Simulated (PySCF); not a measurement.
# C₂H₇FSi₂: core binding energies at several levels of theory

Aim: compute the core binding energies of C₂H₇FSi₂ (`F[SiH2]/C=C/[SiH3]`) at several levels, and see how far they spread and what each costs.

Programs: PySCF 2.14.0, with density-fitted response routines of our own. Each step states its level of theory. These are calculated values for one molecule in the gas phase, unless marked as measured. Atoms are numbered from 0 throughout.

## (1) Starting geometry

12 atoms, charge 0, multiplicity 1; geometry from: GFN2-xTB. The atoms were then displaced at random by about 0.01 Å, so the start is not that level's minimum.

Bonds of the start (Å): F0–Si1 1.64, Si1–C2 1.89, C2–C3 1.30, C3–Si4 1.92, Si1–H5 1.45, Si1–H6 1.47, C2–H7 1.07, C3–H8 1.09, Si4–H9 1.45, Si4–H10 1.46, Si4–H11 1.48.

## (2) Optimising the geometry at PBE0-D3(BJ)/def2-SVP

What the job is given:

```
{"job": {"xc": "PBE0", "basis": "def2-SVP", "d3": "d3bj", "grid": 1, "shake": 0.01, "kind": "geom"}, "charge": 0, "multiplicity": 1}
F      2.640960    -0.699030     1.001680
Si     2.277450     0.367730    -0.185190
C      0.398280     0.392540    -0.400420
C     -0.404320    -0.333980     0.318990
Si    -2.311850    -0.332940     0.114720
H      2.971450    -0.152270    -1.352900
H      2.823390     1.641540     0.290880
H      0.031820     1.059710    -1.157660
H     -0.030350    -0.988320     1.101120
H     -2.676010     0.610410    -0.928180
H     -2.767620    -1.680870    -0.211430
H     -2.913500     0.087200     1.399360
```

Command:

```console
> OMP_NUM_THREADS=1 python probes_run.py task.json out
```

One launch serves the whole session: the jobs run in the order shown.

What it wrote:

```text
step   0  E = -758.51600207  max force = 0.056006
step   1  E = -758.52249480  max force = 0.007054
step   2  E = -758.52290639  max force = 0.002972
step   3  E = -758.52321459  max force = 0.001383
step   4  E = -758.52323795  max force = 0.000262
step   5  E = -758.52324031  max force = 0.000155
optimisation converged
```

Run time: 30 s. Hardware: 1 thread of Arm Neoverse V1, shared host; peak memory 0.46 GiB.

The steps of the relaxation:

```csv
step,energy from step 0 (eV),largest force component (eV/Å)
0,0.0000,2.8799
1,-0.1767,0.3627
2,-0.1879,0.1528
3,-0.1963,0.0711
4,-0.1969,0.0135
5,-0.1970,0.0080
```

Close pairs (by a distance rule), those that changed most:

```csv
bond,before (Å),after (Å),change (Å)
C2–C3,1.300,1.345,+0.046
C3–Si4,1.918,1.875,-0.043
Si4–H9,1.453,1.494,+0.042
Si1–H5,1.455,1.491,+0.036
Si4–H10,1.460,1.496,+0.036
Si1–C2,1.892,1.861,-0.031
C2–H7,1.074,1.100,+0.026
Si1–H6,1.465,1.491,+0.025
```

The end geometry stands in the next job.

```csv
at the end point,value
point group (found at 0.08 Å tolerance),Cs
"rotational constants (GHz, main isotopes)","9.274, 1.133, 1.034"
dipole moment (D),1.31
```

## (3) X-ray photoelectron lines: SCAN, X2C

What the job is given:

```
{"job": {"kind": "xps"}, "charge": 0, "multiplicity": 1}
F      2.532859    -0.771944     0.955931
Si     2.269643     0.315923    -0.227760
C      0.425888     0.451026    -0.441327
C     -0.430305    -0.270370     0.304654
Si    -2.296615    -0.187432     0.143451
H      2.937286    -0.176325    -1.466339
H      2.876619     1.612303     0.188413
H      0.026928     1.139807    -1.200672
H     -0.005485    -0.950755     1.057254
H     -2.648135     0.787421    -0.933121
H     -2.853126    -1.532505    -0.199600
H     -2.914941     0.248687     1.433460
```

With the program's defaults for keys left out, this is: delta-SCF UKS SCAN, pcX-2 on the ionised atom, pcseg-1 elsewhere, spin-free X2C.

What it wrote:

```text
ground state, core basis on atom 0 (F), 144 functions
  cycle   1  E = -760.34125890  |g| = 6.95e-01
  cycle   2  E = -760.14986374  |g| = 1.31e+00
  cycle   3  E = -760.42295606  |g| = 1.24e-01
  cycle   4  E = -760.42558857  |g| = 6.20e-02
  cycle   5  E = -760.42649318  |g| = 2.36e-02
  cycle   6  E = -760.42661076  |g| = 1.05e-02
  cycle   7  E = -760.42664243  |g| = 1.79e-03
  cycle   8  E = -760.42664381  |g| = 3.37e-04
  E(ground) = -760.49150249 Eh
hole in F 1s of atom 0
  cycle   1  E = -734.08534010  |g| = 2.58e+00
  cycle   2  E = -734.10608974  |g| = 2.08e+00
  cycle   3  E = -734.96075289  |g| = 2.56e-01
  cycle   4  E = -734.96890437  |g| = 1.28e-01
  cycle   5  E = -734.97658103  |g| = 6.38e-02
  cycle   6  E = -734.97862894  |g| = 2.05e-02
  cycle   7  E = -734.97887639  |g| = 5.40e-03
  cycle   8  E = -734.97889206  |g| = 1.42e-03
  cycle   9  E = -734.97889319  |g| = 4.16e-04
  E(ion) = -735.04993435 Eh   <S^2> = 0.7566   hole on atom = 1.000   binding energy = 692.300 eV
ground state, core basis on atom 1 (Si), 155 functions
  cycle   1  E = -760.48373539  |g| = 3.05e-01
  cycle   2  E = -760.48057190  |g| = 1.77e-01
  cycle   3  E = -760.48053233  |g| = 1.71e-01
  cycle   4  E = -760.48522817  |g| = 2.39e-02
  cycle   5  E = -760.48534364  |g| = 1.03e-02
  cycle   6  E = -760.48537199  |g| = 7.41e-04
  cycle   7  E = -760.48537223  |g| = 2.57e-04
  E(ground) = -760.50423045 Eh
hole in Si 1s of atom 1
  cycle   1  E = -691.52054764  |g| = 4.35e+00
  cycle   2  E = -689.53461580  |g| = 2.58e+00
  cycle   3  E = -672.87016878  |g| = 4.45e+00
  cycle   4  E = -692.04140350  |g| = 9.62e-01
  cycle   5  E = -692.29766992  |g| = 8.64e-01
  cycle   6  E = -692.56169823  |g| = 1.17e-01
  cycle   7  E = -692.56420763  |g| = 1.09e-01
  cycle   8  E = -692.57052864  |g| = 2.76e-02
  cycle   9  E = -692.57095152  |g| = 5.71e-03
  cycle  10  E = -692.57096911  |g| = 2.42e-03
  cycle  11  E = -692.57097139  |g| = 8.26e-04
  cycle  12  E = -692.57097109  |g| = 1.80e-04
  E(ion) = -692.59885595 Eh   <S^2> = 0.7522   hole on atom = 1.000   binding energy = 1847.799 eV
hole in Si 2p of atom 1
  cycle   1  E = -756.18143031  |g| = 1.23e+00
  cycle   2  E = -754.16145907  |g| = 1.67e+00
  cycle   3  E = -756.11432931  |g| = 6.87e-01
  cycle   4  E = -756.44441049  |g| = 2.96e-01
  cycle   5  E = -756.48578698  |g| = 1.44e-01
  cycle   6  E = -756.49765004  |g| = 4.13e-02
  cycle   7  E = -756.49821425  |g| = 2.25e-02
  cycle   8  E = -756.49838151  |g| = 4.01e-03
  cycle   9  E = -756.49839046  |g| = 1.17e-03
  cycle  10  E = -756.49839000  |g| = 6.93e-04
  cycle  11  E = -756.49839131  |g| = 1.49e-04
  E(ion) = -756.52946337 Eh   <S^2> = 0.7514   hole on atom = 1.002   binding energy = 108.159 eV
  2p3/2 = 107.883 eV   2p1/2 = 108.511 eV
ground state, core basis on atom 2 (C), 144 functions
  cycle   1  E = -760.38373721  |g| = 6.43e-02
  cycle   2  E = -760.38356375  |g| = 4.55e-02
  cycle   3  E = -760.38372704  |g| = 3.49e-02
  cycle   4  E = -760.38397164  |g| = 1.01e-02
  cycle   5  E = -760.38400060  |g| = 3.00e-03
  cycle   6  E = -760.38400132  |g| = 3.35e-04
  E(ground) = -760.44507098 Eh
hole in C 1s of atom 2
  cycle   1  E = -749.12221494  |g| = 1.51e+00
  cycle   2  E = -747.65012184  |g| = 2.12e+00
  cycle   3  E = -749.59265764  |g| = 4.43e-01
  cycle   4  E = -749.67382712  |g| = 2.74e-01
  cycle   5  E = -749.70496539  |g| = 1.40e-01
  cycle   6  E = -749.71376421  |g| = 1.40e-02
  cycle   7  E = -749.71392137  |g| = 8.34e-03
  cycle   8  E = -749.71396893  |g| = 6.03e-03
  cycle   9  E = -749.71400276  |g| = 2.52e-03
  cycle  10  E = -749.71402019  |g| = 8.80e-04
  cycle  11  E = -749.71402205  |g| = 2.79e-04
  E(ion) = -749.77425886 Eh   <S^2> = 0.7964   hole on atom = 1.000   binding energy = 290.368 eV
ground state, core basis on atom 3 (C), 144 functions
  cycle   1  E = -760.38339314  |g| = 6.01e-02
  cycle   2  E = -760.38279815  |g| = 5.32e-02
  cycle   3  E = -760.38300492  |g| = 4.43e-02
  cycle   4  E = -760.38354904  |g| = 4.87e-03
  cycle   5  E = -760.38355174  |g| = 1.18e-03
  cycle   6  E = -760.38355257  |g| = 2.12e-04
  E(ground) = -760.44445912 Eh
hole in C 1s of atom 3
  cycle   1  E = -749.11954655  |g| = 1.51e+00
  cycle   2  E = -747.52707749  |g| = 2.15e+00
  cycle   3  E = -749.58738136  |g| = 4.52e-01
  cycle   4  E = -749.67257244  |g| = 2.74e-01
  cycle   5  E = -749.69967305  |g| = 1.65e-01
  cycle   6  E = -749.71278761  |g| = 1.48e-02
  cycle   7  E = -749.71294507  |g| = 1.01e-02
  cycle   8  E = -749.71301169  |g| = 5.52e-03
  cycle   9  E = -749.71305724  |g| = 3.41e-03
  cycle  10  E = -749.71308981  |g| = 1.64e-03
  cycle  11  E = -749.71309947  |g| = 8.27e-04
  cycle  12  E = -749.71310119  |g| = 4.49e-04
  E(ion) = -749.77300465 Eh   <S^2> = 0.8103   hole on atom = 1.000   binding energy = 290.385 eV
ground state, core basis on atom 4 (Si), 155 functions
  cycle   1  E = -760.47555615  |g| = 2.87e-01
  cycle   2  E = -760.47529096  |g| = 4.95e-02
  cycle   3  E = -760.47360958  |g| = 8.76e-02
  cycle   4  E = -760.47571254  |g| = 1.53e-02
  cycle   5  E = -760.47576276  |g| = 1.85e-03
  cycle   6  E = -760.47576212  |g| = 4.88e-04
  E(ground) = -760.49489995 Eh
hole in Si 1s of atom 4
  cycle   1  E = -691.54874528  |g| = 4.35e+00
  cycle   2  E = -691.57230159  |g| = 2.14e+00
  cycle   3  E = -692.11041408  |g| = 8.75e-01
  cycle   4  E = -692.43954645  |g| = 5.27e-01
  cycle   5  E = -692.58973897  |g| = 1.82e-01
  cycle   6  E = -692.60682504  |g| = 4.66e-02
  cycle   7  E = -692.60767682  |g| = 2.43e-02
  cycle   8  E = -692.60801023  |g| = 4.43e-03
  cycle   9  E = -692.60801675  |g| = 2.66e-03
  cycle  10  E = -692.60801957  |g| = 7.26e-04
  cycle  11  E = -692.60802170  |g| = 2.59e-04
  E(ion) = -692.63511539 Eh   <S^2> = 0.7524   hole on atom = 1.000   binding energy = 1846.559 eV
hole in Si 2p of atom 4
  cycle   1  E = -756.20707218  |g| = 1.23e+00
  cycle   2  E = -756.03433693  |g| = 1.10e+00
  cycle   3  E = -756.42935681  |g| = 4.00e-01
  cycle   4  E = -756.50699955  |g| = 2.08e-01
  cycle   5  E = -756.52929782  |g| = 5.82e-02
  cycle   6  E = -756.53096187  |g| = 2.29e-02
  cycle   7  E = -756.53126472  |g| = 5.15e-03
  cycle   8  E = -756.53128078  |g| = 1.34e-03
  cycle   9  E = -756.53127943  |g| = 7.48e-04
  cycle  10  E = -756.53128165  |g| = 3.27e-04
  E(ion) = -756.56208840 Eh   <S^2> = 0.7524   hole on atom = 1.002   binding energy = 107.017 eV
  2p3/2 = 106.803 eV   2p1/2 = 107.426 eV
```

It took 41 s on 1 thread of Arm Neoverse V1, shared host; peak memory 0.58 GiB.

The holes in one table. −ε is the ground-state orbital energy:

```csv
hole,stands for,environment,ΔSCF (eV; 2p as the shell's mean),−ε (eV),⟨S²⟩
F1s on F0,F0,fluorine bonded to Si,692.30,666.4,0.757
Si1s on Si1,Si1,"silicon bonded to C, F, 2 H",1847.80,1794.4,0.752
Si2p on Si1,Si1,"silicon bonded to C, F, 2 H",108.09,97.1,0.751
C1s on C2,C2,alkene CH,290.37,274.1,0.796
C1s on C3,C3,alkene CH,290.39,274.2,0.810
Si1s on Si4,Si4,"silicon bonded to C, 3 H",1846.56,1793.4,0.752
Si2p on Si4,Si4,"silicon bonded to C, 3 H",107.01,96.2,0.752
```

With the spin-orbit splitting: Si1 2p3/2 107.88, 2p1/2 108.51 eV; Si4 2p3/2 106.80, 2p1/2 107.43 eV. The table gives each 2p level as the mean over the whole 2p shell (two parts 2p3/2, one part 2p1/2), which differs a little from the single hole in the log.

## (4) X-ray photoelectron lines: B3LYP, X2C

Same as in step 3 but for these lines:

```diff
@@ -1,2 +1,2 @@
-{"job": {"kind": "xps"}, "charge": 0, "multiplicity": 1}
+{"job": {"kind": "xps", "xc": "B3LYP"}, "charge": 0, "multiplicity": 1}
 F      2.532859    -0.771944     0.955931
```

With the program's defaults for keys left out, this is: delta-SCF UKS B3LYP, pcX-2 on the ionised atom, pcseg-1 elsewhere, spin-free X2C.

What it wrote:

```text
ground state, core basis on atom 0 (F), 144 functions
  cycle   1  E = -760.48354893  |g| = 6.39e-01
  cycle   2  E = -760.36573889  |g| = 1.10e+00
  cycle   3  E = -760.55374939  |g| = 7.96e-02
  cycle   4  E = -760.55475183  |g| = 4.31e-02
  cycle   5  E = -760.55521400  |g| = 1.26e-02
  cycle   6  E = -760.55524994  |g| = 3.95e-03
  cycle   7  E = -760.55525607  |g| = 5.01e-04
  cycle   8  E = -760.55525634  |g| = 7.88e-05
  E(ground) = -760.55506601 Eh
hole in F 1s of atom 0
  cycle   1  E = -734.22484498  |g| = 2.60e+00
  cycle   2  E = -734.32156716  |g| = 2.06e+00
  cycle   3  E = -735.11335501  |g| = 2.23e-01
  cycle   4  E = -735.12034141  |g| = 8.92e-02
  cycle   5  E = -735.12450427  |g| = 2.45e-02
  cycle   6  E = -735.12477549  |g| = 8.90e-03
  cycle   7  E = -735.12481916  |g| = 1.59e-03
  cycle   8  E = -735.12482047  |g| = 3.26e-04
  E(ion) = -735.12528756 Eh   <S^2> = 0.7544   hole on atom = 1.000   binding energy = 691.980 eV
ground state, core basis on atom 1 (Si), 155 functions
  cycle   1  E = -760.57818787  |g| = 1.77e-01
  cycle   2  E = -760.57750099  |g| = 1.02e-01
  cycle   3  E = -760.57809421  |g| = 7.48e-02
  cycle   4  E = -760.57899460  |g| = 1.24e-02
  cycle   5  E = -760.57901669  |g| = 5.14e-03
  cycle   6  E = -760.57902405  |g| = 3.10e-04
  E(ground) = -760.57823745 Eh
hole in Si 1s of atom 1
  cycle   1  E = -691.65358175  |g| = 4.39e+00
  cycle   2  E = -689.98881507  |g| = 2.46e+00
  cycle   3  E = -684.22264175  |g| = 2.75e+00
  cycle   4  E = -692.56878662  |g| = 5.75e-01
  cycle   5  E = -692.64448245  |g| = 4.53e-01
  cycle   6  E = -692.71775070  |g| = 7.48e-02
  cycle   7  E = -692.72057595  |g| = 3.95e-02
  cycle   8  E = -692.72118423  |g| = 1.60e-02
  cycle   9  E = -692.72131726  |g| = 2.93e-03
  cycle  10  E = -692.72132147  |g| = 1.01e-03
  cycle  11  E = -692.72132208  |g| = 2.77e-04
  E(ion) = -692.72052105 Eh   <S^2> = 0.7517   hole on atom = 1.000   binding energy = 1846.503 eV
hole in Si 2p of atom 1
  cycle   1  E = -756.28419030  |g| = 1.22e+00
  cycle   2  E = -756.22982975  |g| = 1.05e+00
  cycle   3  E = -756.53668562  |g| = 3.76e-01
  cycle   4  E = -756.59629707  |g| = 1.27e-01
  cycle   5  E = -756.60301858  |g| = 4.35e-02
  cycle   6  E = -756.60387971  |g| = 1.58e-02
  cycle   7  E = -756.60400352  |g| = 1.98e-03
  cycle   8  E = -756.60400570  |g| = 1.01e-03
  cycle   9  E = -756.60400614  |g| = 2.41e-04
  E(ion) = -756.60322449 Eh   <S^2> = 0.7516   hole on atom = 1.002   binding energy = 108.166 eV
  2p3/2 = 107.894 eV   2p1/2 = 108.518 eV
ground state, core basis on atom 2 (C), 144 functions
  cycle   1  E = -760.50529107  |g| = 4.84e-02
  cycle   2  E = -760.50509948  |g| = 4.07e-02
  cycle   3  E = -760.50535095  |g| = 2.39e-02
  cycle   4  E = -760.50547396  |g| = 5.62e-03
  cycle   5  E = -760.50548249  |g| = 1.27e-03
  cycle   6  E = -760.50548360  |g| = 1.73e-04
  E(ground) = -760.50446396 Eh
hole in C 1s of atom 2
  cycle   1  E = -749.24866757  |g| = 1.52e+00
  cycle   2  E = -748.25093916  |g| = 1.98e+00
  cycle   3  E = -749.77086077  |g| = 3.38e-01
  cycle   4  E = -749.82214975  |g| = 1.49e-01
  cycle   5  E = -749.83010352  |g| = 7.09e-02
  cycle   6  E = -749.83185534  |g| = 5.65e-03
  cycle   7  E = -749.83189934  |g| = 2.71e-03
  cycle   8  E = -749.83191918  |g| = 1.42e-03
  cycle   9  E = -749.83192586  |g| = 1.21e-03
  cycle  10  E = -749.83192752  |g| = 2.33e-04
  E(ion) = -749.83086701 Eh   <S^2> = 0.7726   hole on atom = 1.000   binding energy = 290.443 eV
ground state, core basis on atom 3 (C), 144 functions
  cycle   1  E = -760.50491251  |g| = 4.52e-02
  cycle   2  E = -760.50459378  |g| = 4.12e-02
  cycle   3  E = -760.50486278  |g| = 2.52e-02
  cycle   4  E = -760.50502836  |g| = 1.21e-03
  cycle   5  E = -760.50503048  |g| = 2.96e-04
  E(ground) = -760.50398208 Eh
hole in C 1s of atom 3
  cycle   1  E = -749.24688126  |g| = 1.52e+00
  cycle   2  E = -748.19906483  |g| = 2.00e+00
  cycle   3  E = -749.76999022  |g| = 3.35e-01
  cycle   4  E = -749.82488440  |g| = 1.07e-01
  cycle   5  E = -749.83093129  |g| = 1.70e-02
  cycle   6  E = -749.83105580  |g| = 9.83e-03
  cycle   7  E = -749.83111277  |g| = 3.19e-03
  cycle   8  E = -749.83113908  |g| = 1.85e-03
  cycle   9  E = -749.83114823  |g| = 1.37e-03
  cycle  10  E = -749.83115207  |g| = 5.14e-04
  cycle  11  E = -749.83115148  |g| = 7.50e-05
  E(ion) = -749.83006976 Eh   <S^2> = 0.7762   hole on atom = 1.000   binding energy = 290.452 eV
ground state, core basis on atom 4 (Si), 155 functions
  cycle   1  E = -760.57001938  |g| = 1.64e-01
  cycle   2  E = -760.57010955  |g| = 3.56e-02
  cycle   3  E = -760.57014295  |g| = 2.20e-02
  cycle   4  E = -760.57020574  |g| = 9.26e-03
  cycle   5  E = -760.57022825  |g| = 1.39e-03
  cycle   6  E = -760.57022909  |g| = 2.39e-04
  E(ground) = -760.56923533 Eh
hole in Si 1s of atom 4
  cycle   1  E = -691.68029179  |g| = 4.39e+00
  cycle   2  E = -692.00299427  |g| = 2.00e+00
  cycle   3  E = -692.52377828  |g| = 6.49e-01
  cycle   4  E = -692.67259522  |g| = 3.86e-01
  cycle   5  E = -692.75198143  |g| = 1.15e-01
  cycle   6  E = -692.75854518  |g| = 2.22e-02
  cycle   7  E = -692.75877430  |g| = 8.65e-03
  cycle   8  E = -692.75881792  |g| = 7.69e-04
  cycle   9  E = -692.75881680  |g| = 3.59e-04
  E(ion) = -692.75782573 Eh   <S^2> = 0.7518   hole on atom = 1.000   binding energy = 1845.242 eV
hole in Si 2p of atom 4
  cycle   1  E = -756.30838664  |g| = 1.22e+00
  cycle   2  E = -756.30362240  |g| = 9.82e-01
  cycle   3  E = -756.59669419  |g| = 2.62e-01
  cycle   4  E = -756.62663384  |g| = 1.41e-01
  cycle   5  E = -756.63658026  |g| = 3.55e-02
  cycle   6  E = -756.63719453  |g| = 1.06e-02
  cycle   7  E = -756.63726048  |g| = 1.00e-03
  cycle   8  E = -756.63726174  |g| = 4.52e-04
  E(ion) = -756.63629314 Eh   <S^2> = 0.7524   hole on atom = 1.002   binding energy = 107.021 eV
  2p3/2 = 106.808 eV   2p1/2 = 107.427 eV
```

Run time: 53 s. Hardware: 1 thread of Arm Neoverse V1, shared host; peak memory 0.57 GiB.

The holes in one table. −ε is the ground-state orbital energy:

```csv
hole,stands for,environment,ΔSCF (eV; 2p as the shell's mean),−ε (eV),⟨S²⟩
F1s on F0,F0,fluorine bonded to Si,691.98,671.8,0.754
Si1s on Si1,Si1,"silicon bonded to C, F, 2 H",1846.50,1803.9,0.752
Si2p on Si1,Si1,"silicon bonded to C, F, 2 H",108.10,99.7,0.752
C1s on C2,C2,alkene CH,290.44,277.4,0.773
C1s on C3,C3,alkene CH,290.45,277.4,0.776
Si1s on Si4,Si4,"silicon bonded to C, 3 H",1845.24,1803.0,0.752
Si2p on Si4,Si4,"silicon bonded to C, 3 H",107.01,98.9,0.752
```

With the spin-orbit splitting: Si1 2p3/2 107.89, 2p1/2 108.52 eV; Si4 2p3/2 106.81, 2p1/2 107.43 eV. The table gives each 2p level as the mean over the whole 2p shell (two parts 2p3/2, one part 2p1/2), which differs a little from the single hole in the log.

(Continued in part 2 of 4.)
